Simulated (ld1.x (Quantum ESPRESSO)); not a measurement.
**An RRKJ potential for oxygen, from input to tests**

Task: generate the file, and judge it by its errors in other configurations, its logarithmic derivatives, its ghosts and its cutoff.

Method: ld1.x (Quantum ESPRESSO) 7.5, PBE, scalar-relativistic.

## (1) The atom and the settings

The settings as typed:

```json
{"element": "oxygen (O, Z = 8)", "type": "norm-conserving RRKJ (Kleinman–Bylander form)", "frozen core": "[He]", "valence charge": "6", "reference configuration": "2s2 2p4", "partial waves": "2s (bound): rc 0.80 bohr; 2p (bound): rc 2.00 bohr; 3d channel at 0.35 Ry: rc 1.55 bohr", "local potential": "all-electron potential smoothed inside 1.55 bohr (lloc = -2)", "core correction": "not asked for"}
```

## (2) Generating the potential

File O.in:

```
 &input
   title='O', zed=8., rel=1, dft='PBE', iswitch=3,
   config='[He] 2s2 2p4 3d-2',
   nld=3, rlderiv=2.20, eminld=-4.0, emaxld=5.0, deld=0.02
 /
 &inputp
   pseudotype=2, tm=.false., lloc=-2, rcloc=1.55,
   nlcc=.false.,
   file_pseudopw='O.UPF', file_wfcaegen='ae.wfc', file_wfcncgen='nc.wfc', file_beta='beta', file_chi='chi'
 /
3
2S  1  0   2.00   0.00  0.80  0.80  0.0
2P  2  1   4.00   0.00  2.00  2.00  0.0
3D  3  2  -2.00   0.35  1.55  1.55  0.0
 &test
   configts(1)='2s2 2p4'
 /
```

Command:

```sh
$ ld1.x < O.in > O.out
```

What the program wrote to O.out (without the banner and most projector matrices):

```text
     Program LD1 v.7.5
     --------------------------- All-electron run ----------------------------

     O
     scalar relativistic calculation

     atomic number is  8.00
     dft =PBE   lsd =0 sic =0 latt =0  beta=0.20 tr2=1.0E-14
     Exchange-correlation= PBE
                           (   1   4   3   4   0   0   0)
     mesh =1095 r(mesh) =  99.04343 a.u. xmin = -7.00 dx = 0.01250
     1 Ry =  13.60569312 eV, c = 137.03599908

     n l     nl                  e(Ry)          e(Ha)          e(eV)
     1 0     1S 1( 2.00)       -37.8295       -18.9148      -514.6969
     2 0     2S 1( 2.00)        -1.7611        -0.8806       -23.9616
     2 1     2P 1( 4.00)        -0.6637        -0.3319        -9.0308

     final scf error:  9.7E-15 reached in  23 iterations

     Etot =    -150.004152 Ry,     -75.002076 Ha,   -2040.910458 eV

     Ekin =     149.791567 Ry,      74.895784 Ha,    2038.018097 eV
     Encl =    -356.113718 Ry,    -178.056859 Ha,   -4845.173959 eV
     Eh   =      72.868749 Ry,      36.434374 Ha,     991.429835 eV
     Exc  =     -16.550750 Ry,      -8.275375 Ha,    -225.184431 eV

     normalization and overlap integrals

     s(1S/1S) =  1.000000  <r> =   0.1995  <r2> =    0.0538  r(max) =   0.1298
     s(2S/2S) =  1.000000  <r> =   1.1394  <r2> =    1.5805  r(max) =   0.8677
     s(2P/2P) =  1.000000  <r> =   1.2657  <r2> =    2.1375  r(max) =   0.8151

     ------------------------ End of All-electron run ------------------------

     --------------------- Generating NC pseudopotential ---------------------

      Generating local potential from pseudized AE potential:
      Matching radius rcloc =   1.5500
      Enforcing V''(0)=0 (lloc=-2)

      Local pseudo, rcloc= 1.561 Estimated cut-off energy=    12.91 Ry

      Wfc   2S  rcut= 0.795  Estimated cut-off energy=      193.76 Ry
      This function has    0 nodes for 0 < r <    0.795

      Wfc   2P  rcut= 2.005  Estimated cut-off energy=       44.63 Ry
      This function has    0 nodes for 0 < r <    2.005

      Wfc   3D  rcut= 1.561  Estimated cut-off energy=       90.75 Ry
      This function has    0 nodes for 0 < r <    1.561

     ------------------- End of pseudopotential generation -------------------

     [... the all-electron block is printed once more ...]


     Computing logarithmic derivative in   2.20192
     Computing logarithmic derivative in   2.20192
     Computing the partial wave expansion
     R is outside the sphere for l=    0 j= 0.00
     R is outside the sphere for l=    1 j= 0.00
     R is outside the sphere for l=    2 j= 0.00

     ---------------------- Testing the pseudopotential ----------------------

     O
     scalar relativistic calculation

     atomic number is  8.00   valence charge is  6.00
     dft =PBE   lsd =0 sic =0 latt =0  beta=0.20 tr2=1.0E-14
     mesh =1095 r(mesh) =  99.04343 xmin = -7.00 dx = 0.01250

     n l     nl             e AE (Ry)        e PS (Ry)    De AE-PS (Ry)
     1 0     2S   1( 2.00)       -1.76114       -1.76115        0.00000
     2 1     2P   1( 4.00)       -0.66375       -0.66375        0.00000

     eps = 3.0E-15  iter =  4

     Etot =    -150.004152 Ry,     -75.002076 Ha,   -2040.910458 eV
     Etotps =   -30.512424 Ry,     -15.256212 Ha,    -415.142682 eV

     Ekin =      18.323835 Ry,       9.161918 Ha,     249.308477 eV
     Encl =     -57.628485 Ry,     -28.814242 Ha,    -784.075479 eV
     Ehrt =      26.187565 Ry,      13.093782 Ha,     356.299969 eV
     Ecxc =      -6.320716 Ry,      -3.160358 Ha,     -85.997721 eV
     Epseu=     -11.074623 Ry,      -5.537312 Ha,    -150.677927 eV

     ---------------------- End of pseudopotential test ----------------------
```

It took 1 s on 1 thread of Neoverse-V1, shared host. (Generation and the later configuration tests together.)

Partial waves on a coarse radial grid (AE all-electron, PS pseudo):

```tsv
r (bohr)	2s AE	2s PS	2p AE	2p PS
0.100	-0.4215	0.0452	0.1033	0.0275
0.200	-0.2453	0.1375	0.2905	0.1063
0.300	0.0805	0.2922	0.4715	0.2261
0.400	0.3913	0.4850	0.6173	0.3717
0.500	0.6355	0.6713	0.7237	0.5254
0.600	0.8047	0.8159	0.7936	0.6695
0.700	0.9066	0.9082	0.8321	0.7893
0.800	0.9544	0.9544	0.8457	0.8746
0.900	0.9617	0.9617	0.8408	0.9212
1.000	0.9405	0.9405	0.8225	0.9301
1.100	0.9002	0.9002	0.7950	0.9072
1.200	0.8479	0.8479	0.7614	0.8613
1.300	0.7891	0.7891	0.7243	0.8020
1.400	0.7276	0.7276	0.6852	0.7383
1.500	0.6658	0.6658	0.6456	0.6768
1.600	0.6057	0.6057	0.6062	0.6215
1.700	0.5484	0.5484	0.5676	0.5734
1.800	0.4945	0.4945	0.5304	0.5318
1.900	0.4444	0.4444	0.4947	0.4948
2.000	0.3983	0.3983	0.4608	0.4608
2.100	0.3562	0.3562	0.4286	0.4286
2.200	0.3179	0.3179	0.3984	0.3984
2.300	0.2832	0.2832	0.3700	0.3700
2.400	0.2520	0.2520	0.3434	0.3434
2.500	0.2240	0.2240	0.3185	0.3185
2.600	0.1988	0.1988	0.2953	0.2953
```

## (3) Transferability test

File O.test.in:

```
 &input
   title='O', zed=8., rel=1, dft='PBE', iswitch=2,
   config='[He] 2s2 2p4 3d-2'
 /
 &test
   file_pseudo='O.UPF', nconf=8,
   configts(1)='2s2 2p4',
   configts(2)='2s2 2p3',
   configts(3)='2s2 2p2',
   configts(4)='2s2 2p1',
   configts(5)='2s2 2p0',
   configts(6)='2s1 2p4',
   configts(7)='2s2 2p4.3',
   configts(8)='2s1 2p5'
 /
```

Command:

```sh
$ ld1.x < O.test.in > O.test.out
```

O.test.out, the pseudopotential blocks, each with the warnings that came before it:

```text
     ---------------------- Testing the pseudopotential ----------------------

     O
     scalar relativistic calculation

     atomic number is  8.00   valence charge is  6.00
     dft =PBE   lsd =0 sic =0 latt =0  beta=0.20 tr2=1.0E-14
     mesh =1095 r(mesh) =  99.04343 xmin = -7.00 dx = 0.01250

     n l     nl             e AE (Ry)        e PS (Ry)    De AE-PS (Ry)
     1 0     2S   1( 2.00)       -1.76114       -1.76115        0.00000
     2 1     2P   1( 4.00)       -0.66375       -0.66375        0.00000

     eps = 4.8E-15  iter = 20

     Etot =    -150.004152 Ry,     -75.002076 Ha,   -2040.910457 eV
     Etotps =   -30.512424 Ry,     -15.256212 Ha,    -415.142678 eV

     Ekin =      18.323835 Ry,       9.161918 Ha,     249.308479 eV
     Encl =     -57.628485 Ry,     -28.814242 Ha,    -784.075478 eV
     Ehrt =      26.187565 Ry,      13.093782 Ha,     356.299968 eV
     Ecxc =      -6.320716 Ry,      -3.160358 Ha,     -85.997721 eV
     Epseu=     -11.074623 Ry,      -5.537312 Ha,    -150.677927 eV

     ---------------------- End of pseudopotential test ----------------------

     ---------------------- Testing the pseudopotential ----------------------

     O
     [...]
     n l     nl             e AE (Ry)        e PS (Ry)    De AE-PS (Ry)
     1 0     2S   1( 2.00)       -2.91523       -2.91698        0.00175
     2 1     2P   1( 3.00)       -1.79705       -1.77720       -0.01985  !

     eps = 8.2E-15  iter = 30

     Etot =    -148.796508 Ry,     -74.398254 Ha,   -2024.479622 eV
     Etotps =   -29.311416 Ry,     -14.655708 Ha,    -398.802131 eV
     dEtot_ae =       1.207644 Ry
     dEtot_ps =       1.201008 Ry,   Delta E=       0.006636 Ry

     [...]
     ---------------------- End of pseudopotential test ----------------------

     Warning: n=2, l=1 expected 0 nodes, found 1
     ---------------------- Testing the pseudopotential ----------------------

     O
     [...]
     n l     nl             e AE (Ry)        e PS (Ry)    De AE-PS (Ry)
     1 0     2S   1( 2.00)       -4.28836       -4.26265       -0.02571  !
     2 1     2P   1( 2.00)       -3.17823       -3.08293       -0.09531  !

     eps = 8.6E-15  iter = 36

     Etot =    -146.327963 Ry,     -73.163981 Ha,   -1990.893355 eV
     Etotps =   -26.894384 Ry,     -13.447192 Ha,    -365.916741 eV
     dEtot_ae =       3.676189 Ry
     dEtot_ps =       3.618040 Ry,   Delta E=       0.058150 Ry

     [...]
     ---------------------- End of pseudopotential test ----------------------

     ---------------------- Testing the pseudopotential ----------------------

     O
     [...]
     n l     nl             e AE (Ry)        e PS (Ry)    De AE-PS (Ry)
     1 0     2S   1( 2.00)       -5.84242       -5.73947       -0.10295  !
     2 1     2P   1( 1.00)       -4.77428       -4.51847       -0.25581  !

     eps = 5.0E-15  iter = 34

     Etot =    -142.368669 Ry,     -71.184335 Ha,   -1937.024424 eV
     Etotps =   -23.102389 Ry,     -11.551195 Ha,    -314.324020 eV
     dEtot_ae =       7.635483 Ry
     dEtot_ps =       7.410035 Ry,   Delta E=       0.225448 Ry

     [...]
     ---------------------- End of pseudopotential test ----------------------

     ---------------------- Testing the pseudopotential ----------------------

     O
     [...]
     n l     nl             e AE (Ry)        e PS (Ry)    De AE-PS (Ry)
     1 0     2S   1( 2.00)       -7.55005       -7.30253       -0.24753  !
     2 1     2P   1( 0.00)       -6.56027       -6.03381       -0.52646  !

     eps = 6.5E-15  iter = 15

     Etot =    -136.716273 Ry,     -68.358137 Ha,   -1860.119656 eV
     Etotps =   -17.830647 Ry,      -8.915323 Ha,    -242.598305 eV
     dEtot_ae =      13.287879 Ry
     dEtot_ps =      12.681778 Ry,   Delta E=       0.606101 Ry

     [...]
     ---------------------- End of pseudopotential test ----------------------

     ---------------------- Testing the pseudopotential ----------------------

     O
     [...]
     n l     nl             e AE (Ry)        e PS (Ry)    De AE-PS (Ry)
     1 0     2S   1( 1.00)       -2.92540       -2.96129        0.03589  !
     2 1     2P   1( 4.00)       -1.80506       -1.81715        0.01209  !

     eps = 4.9E-15  iter = 25

     Etot =    -147.677224 Ry,     -73.838612 Ha,   -2009.250990 eV
     Etotps =   -28.169438 Ry,     -14.084719 Ha,    -383.264724 eV
     dEtot_ae =       2.326928 Ry
     dEtot_ps =       2.342986 Ry,   Delta E=      -0.016059 Ry

     [...]
     ---------------------- End of pseudopotential test ----------------------

     ---------------------- Testing the pseudopotential ----------------------

     O
     [...]
     n l     nl             e AE (Ry)        e PS (Ry)    De AE-PS (Ry)
     1 0     2S   1( 2.00)       -1.46858       -1.46602       -0.00256
     2 1     2P   1( 4.30)       -0.38148       -0.38175        0.00027

     eps = 4.6E-15  iter = 23

     Etot =    -150.160161 Ry,     -75.080080 Ha,   -2043.033064 eV
     Etotps =   -30.668520 Ry,     -15.334260 Ha,    -417.266470 eV
     dEtot_ae =      -0.156009 Ry
     dEtot_ps =      -0.156096 Ry,   Delta E=       0.000087 Ry

     [...]
     ---------------------- End of pseudopotential test ----------------------

     ---------------------- Testing the pseudopotential ----------------------

     O
     [...]
     n l     nl             e AE (Ry)        e PS (Ry)    De AE-PS (Ry)
     1 0     2S   1( 1.00)       -1.79485       -1.80999        0.01514  !
     2 1     2P   1( 5.00)       -0.69467       -0.70602        0.01134  !

     eps = 6.3E-15  iter = 31

     Etot =    -148.905333 Ry,     -74.452667 Ha,   -2025.960272 eV
     Etotps =   -29.411689 Ry,     -14.705844 Ha,    -400.166414 eV
     dEtot_ae =       1.098818 Ry
     dEtot_ps =       1.100735 Ry,   Delta E=      -0.001917 Ry

     [...]
     ---------------------- End of pseudopotential test ----------------------
```

Energies count from the reference configuration 2s2 2p4; the error is all-electron less pseudo. A star marks tests that logged a warning.

| valence configuration | charge | ΔE all-electron (eV) | error AE − PS (meV) |
| --- | --- | --- | --- |
| 2s2 2p3 | +1 | 16.431 | +90 |
| 2s2 2p2 * | +2 | 50.017 | +791 |
| 2s2 2p1 | +3 | 103.886 | +3067 |
| 2s2 2p0 | +4 | 180.791 | +8246 |
| 2s1 2p4 | +1 | 31.659 | -218 |
| 2s2 2p4.3 | -0.3 | -2.123 | +1.2 |
| 2s1 2p5 | 0 | 14.950 | -26 |

## (4) Does it scatter like the atom?

Taken from the files of the generation run. The phase is arctan(r·u′/u) with u = r·R, unwrapped, with energies in Ry. A pole is an energy at which the radial function vanishes at the test radius. The pseudo phase is shifted by a multiple of π to meet the all-electron one at the reference energy. Levels narrower than the energy grid can be missing from the poles. The last column is the largest difference on the grid between −1 and +1 Ry.

| channel | radius (bohr) | reference (Ry) | poles AE | poles PS | window around the reference with phases within 0.05 rad (Ry) | largest difference near zero (rad) |
| --- | --- | --- | --- | --- | --- | --- |
| s | 2.20 | -1.76 | -1.47 | -1.47 | the whole range | 0.002 |
| p | 2.20 | -0.66 | -0.29 | -0.28 | below 1.2 | 0.027 |
| d | 2.20 | 0.35 | 4.54 | 4.58 | the whole range | 0.000 |

Phases (rad) along the scan:

```tsv
E (Ry)	p AE	p PS	s AE	s PS
-4.00	1.337	1.337	1.311	1.311
-3.52	1.319	1.320	1.281	1.281
-3.04	1.296	1.298	1.233	1.233
-2.56	1.265	1.266	1.130	1.130
-2.08	1.216	1.218	0.574	0.574
-1.60	1.121	1.125	-1.470	-1.470
-1.12	0.811	0.819	-1.709	-1.709
-0.64	-1.092	-1.092	-1.803	-1.803
-0.16	-1.640	-1.634	-1.879	-1.880
0.32	-1.791	-1.778	-1.969	-1.969
0.80	-1.905	-1.878	-2.099	-2.101
1.28	-2.048	-1.990	-2.331	-2.336
1.76	-2.295	-2.156	-2.807	-2.823
2.24	-2.830	-2.458	-3.556	-3.583
2.72	-3.661	-3.046	-4.080	-4.099
3.20	-4.163	-3.745	-4.332	-4.346
3.68	-4.389	-4.149	-4.466	-4.477
4.16	-4.510	-4.351	-4.549	-4.559
4.64	-4.585	-4.465	-4.606	-4.616
```

## (5) Cutoff and ghost test in a Bessel basis

This step uses the generator's waves and projectors in a separate script. Basis: spherical Bessel functions vanishing at 20 bohr, q² up to the cutoff; potential fixed at the reference.

All-electron valence levels (Ry): 2s -1.7611, 2p -0.6637. The lowest levels of each channel (Ry) by cutoff; the last column sums, over occupied levels, occupation times the distance from the level at 400 Ry. A positive value at high cutoff is not a bound level.

```tsv
cutoff (Ry)	s #1	p #1	d #1	f #1	Σ f·Δε (mRy)
8	-1.5153	-0.1052	0.0792	0.1206	2726.0
15	-1.5330	-0.4498	0.0792	0.1206	1312.1
30	-1.5800	-0.6615	0.0792	0.1206	371.3
45	-1.6541	-0.6636	0.0792	0.1206	214.6
60	-1.7077	-0.6637	0.0792	0.1206	107.1
90	-1.7491	-0.6637	0.0792	0.1206	24.3
110	-1.7568	-0.6637	0.0792	0.1206	8.8
140	-1.7605	-0.6637	0.0792	0.1206	1.3
160	-1.7610	-0.6637	0.0792	0.1206	0.4
200	-1.7611	-0.6637	0.0792	0.1206	0.1
400	-1.7612	-0.6637	0.0792	0.1206	0.0
```

The sum stays within 10 mRy from 110 Ry and within 1 mRy from 160 Ry. The sum leaves out empty levels, which can need more. Ghost test: no level below the all-electron spectrum of its channel (s, p, d, f tested).

## (6) What came out

```
                                                quantity                   value
               cutoffs for 10 and 1 mRy, occupied levels       110 Ry and 160 Ry
                                            bound ghosts              none found
                            largest test error (AE − PS)  +8246 meV, for 2s2 2p0
largest phase difference near zero energy, channels read               0.027 rad
```

In words: By total energies transferability is poor: the largest error is 8246 meV on 180.8 eV, for 2s2 2p0. That test lies far up in energy; among those under 40 eV, nearer to bonding, the largest error is 218 meV. It counts as hard, with 110 Ry needed at the looser tolerance. The slowest occupied level is 2s: taken alone it needs 140 Ry to come within 1 mRy, against 35 Ry for 2p. No bound ghost shows below the valence levels. Near zero energy the phases of the channels with partial waves agree within 0.027 rad. These are tests on the free atom; a crystal test is still owed.
